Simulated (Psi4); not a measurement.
# Li2I2 ((LiI)2 ring) at wB97X-V/def2-SVP (core potential)

What is the vertical ionisation energy of Li2I2 ((LiI)2 ring) at wB97X-V/def2-SVP (core potential)? 

Program for the calculation: Psi4 1.11.

1 further run of the same task is left out (set aside as unsound or not needed).

### Step 1. The structure to begin with

Li2I2 has 4 atoms, charge 0, and is taken as a singlet. The shape comes from GFN2-xTB, which is rough for such elements, and wasn't checked as a minimum.

Bond lengths: Li1–I2 2.710 Å, I2–Li3 2.712 Å, Li1–I4 2.711 Å, Li3–I4 2.710 Å. Angles: Li1–I2–Li3 69.9°, I2–Li1–I4 110.1°, I2–Li3–I4 110.0°, Li1–I4–Li3 70.0°.

### Step 2. A single-point energy at wB97X-V/def2-SVP (core potential)

The input, input.dat:

```
memory 1600 mb

molecule geom {
  Li    -0.921940    -1.153490     0.482300
  I     -1.788190     1.227260    -0.480240
  Li     0.922480     1.153790    -0.482370
  I      1.787650    -1.227570     0.480310
  units angstrom
  symmetry c1
}

set {
  basis                def2-SVP
  puream               true
  e_convergence        1e-09
  d_convergence        1e-08
  scf_type             pk
  dft_radial_points    99
  dft_spherical_points 590
}

e, wfn = energy('wb97x-v', return_wfn=True)
```

On the command line:

```
$ psi4 -i input.dat -o output.dat -n 1
```

output.dat:

```text
[...]
    !!!  WARNING: ECP capability is in beta. Please check occupations closely.  !!!
[...]
  Running in c1 symmetry.
[...]
  Nuclear repulsion =  134.546853722091498
[...]
  Multiplicity = 1
[...]
  Nalpha       = 28
  Nbeta        = 28
[...]
    Number of basis functions: 70
[...]
   @RKS iter   1:  -610.28653326294955   -6.60823e+00   9.95424e-03 DIIS/ADIIS
[...]
   @RKS iter  10:  -610.60686412474183   -5.68434e-12   3.72223e-09 DIIS
[...]
    Orbital Energies [Eh]
    ---------------------
    Doubly Occupied:
       1A     -6.901962     2A     -6.901932     3A     -4.927029
       4A     -4.926999     5A     -4.926593     6A     -4.926562
       7A     -4.923990     8A     -4.923959     9A     -2.150163
      10A     -2.149986    11A     -1.981644    12A     -1.981607
      13A     -1.981451    14A     -1.981420    15A     -1.979118
      16A     -1.979086    17A     -1.978715    18A     -1.978684
      19A     -1.978161    20A     -1.978129    21A     -0.774136
      22A     -0.770050    23A     -0.383710    24A     -0.356177
      25A     -0.355823    26A     -0.343834    27A     -0.342721
      28A     -0.332307
[...]
  @RKS Final Energy:  -610.60686412474183
   => Energetics <=
    Nuclear Repulsion Energy =            134.5468537220914982
    One-Electron Energy =               -1326.8430736968541623
    Two-Electron Energy =                 614.8985081595416204
    DFT Exchange-Correlation Energy =     -33.4249875922638608
    Empirical Dispersion Energy =           0.0000000000000000
    VV10 Nonlocal Energy =                  0.2158352827429586
    Total Energy =                       -610.6068641247418327
[...]
 Multipole Moments:
 ------------------------------------------------------------------------------------
     Multipole            Electronic (a.u.)      Nuclear  (a.u.)        Total (a.u.)
 ------------------------------------------------------------------------------------
 L = 1.  Multiply by 2.5417464519 to convert [e a0] to [Debye]
 Dipole X            :         -0.0015080            0.0031289            0.0016209
 Dipole Y            :         -0.0009678            0.0017673            0.0007994
 Dipole Z            :          0.0001836           -0.0004056           -0.0002220
 Magnitude           :                                                    0.0018209
[...]
```

It took 21 s on 1 thread of Intel Xeon 6975P-C (Granite Rapids), shared host; peak memory 0.61 GiB.

### Step 3. The doublet cation

The input, run_ase.py:

```python
import numpy as np
from ase.calculators.psi4 import Psi4
from ase import Atoms

a = Atoms(['Li', 'I', 'Li', 'I'], positions=[
    [-0.921940, -1.153490, 0.482300],
    [-1.788190, 1.227260, -0.480240],
    [0.922480, 1.153790, -0.482370],
    [1.787650, -1.227570, 0.480310],
])
calc = Psi4(atoms=a, method='wb97x-v', basis='def2-SVP', memory='1600MB', num_threads=1, charge=1, multiplicity=2, label='calc', reference='uks')
calc.psi4.set_options({'puream': True, 'e_convergence': 1e-09, 'd_convergence': 1e-08, 'scf_type': 'pk', 'dft_radial_points': 99, 'dft_spherical_points': 590, 'maxiter': 200})
a.calc = calc

print(f'energy: {a.get_potential_energy():.6f} eV')
```

On the command line:

```
$ python run_ase.py
```

calc.dat:

```text
[...]
    !!!  WARNING: ECP capability is in beta. Please check occupations closely.  !!!
[...]
  Running in c1 symmetry.
[...]
  Nuclear repulsion =  134.546853722091498
[...]
  Multiplicity = 2
[...]
  Nalpha       = 28
  Nbeta        = 27
[...]
    Number of basis functions: 70
[...]
   @UKS iter   1:  -610.07856832445839   -6.40027e+00   7.88742e-03 DIIS/ADIIS
[...]
   @UKS iter  22:  -610.26922098995033   -3.17186e-11   5.67652e-09 DIIS
[...]
   @S^2 Observed:                7.602807826E-01
[...]
    Orbital Energies [Eh]
    ---------------------
    Alpha Occupied:
       1A     -7.123228     2A     -7.122752     3A     -5.153513
       4A     -5.152988     5A     -5.144567     6A     -5.144117
       7A     -5.143306     8A     -5.142852     9A     -2.331707
      10A     -2.331542    11A     -2.206411    12A     -2.205895
      13A     -2.204295    14A     -2.203799    15A     -2.203212
      16A     -2.202713    17A     -2.196473    18A     -2.196209
      19A     -2.196035    20A     -2.195771    21A     -0.993615
      22A     -0.989878    23A     -0.586221    24A     -0.565409
      25A     -0.557192    26A     -0.556916    27A     -0.556515
      28A     -0.546856
    Alpha Virtual:
[...]
  @UKS Final Energy:  -610.26922098995033
   => Energetics <=
    Nuclear Repulsion Energy =            134.5468537220914982
    One-Electron Energy =               -1314.9090721499414940
    Two-Electron Energy =                 603.1782422441079916
    DFT Exchange-Correlation Energy =     -33.2990303688728275
    Empirical Dispersion Energy =           0.0000000000000000
    VV10 Nonlocal Energy =                  0.2137855626644879
    Total Energy =                       -610.2692209899503268
[...]
 Multipole Moments:
 ------------------------------------------------------------------------------------
     Multipole            Electronic (a.u.)      Nuclear  (a.u.)        Total (a.u.)
 ------------------------------------------------------------------------------------
 L = 1.  Multiply by 2.5417464519 to convert [e a0] to [Debye]
 Dipole X            :         -0.0087114            0.0031289           -0.0055825
 Dipole Y            :          0.0041018            0.0017673            0.0058691
 Dipole Z            :         -0.0017694           -0.0004056           -0.0021750
 Magnitude           :                                                    0.0083869
[...]
```

On the terminal:

```text
energy: -16606.271351 eV
```

It took 43 s on 1 thread of Intel Xeon 6975P-C (Granite Rapids), shared host; peak memory 0.62 GiB.

### Step 4. Results

At wB97X-V/def2-SVP (core potential):

| quantity | value |
| --- | --- |
| singlet Li2I2: total energy | -610.60686 Eh |
| singlet Li2I2: dipole moment | 0.00 D |
| singlet Li2I2: HOMO energy | -9.04 eV |
| singlet Li2I2: LUMO energy | 0.18 eV |
| singlet Li2I2: HOMO–LUMO gap | 9.22 eV |
| doublet cation: total energy | -610.26922 Eh |
| doublet cation: HOMO energy (highest over α and β) | -12.89 eV |
| doublet cation: LUMO energy (lowest over α and β) | -9.34 eV |
| doublet cation: ⟨S²⟩ | 0.760 |
| vertical ionisation energy (to the doublet cation) | 9.188 eV |

The vertical ionisation energy comes to 9.19 eV (886 kJ/mol). −ε(HOMO) before ionisation, 9.04 eV, is 0.15 eV below this ionisation energy.
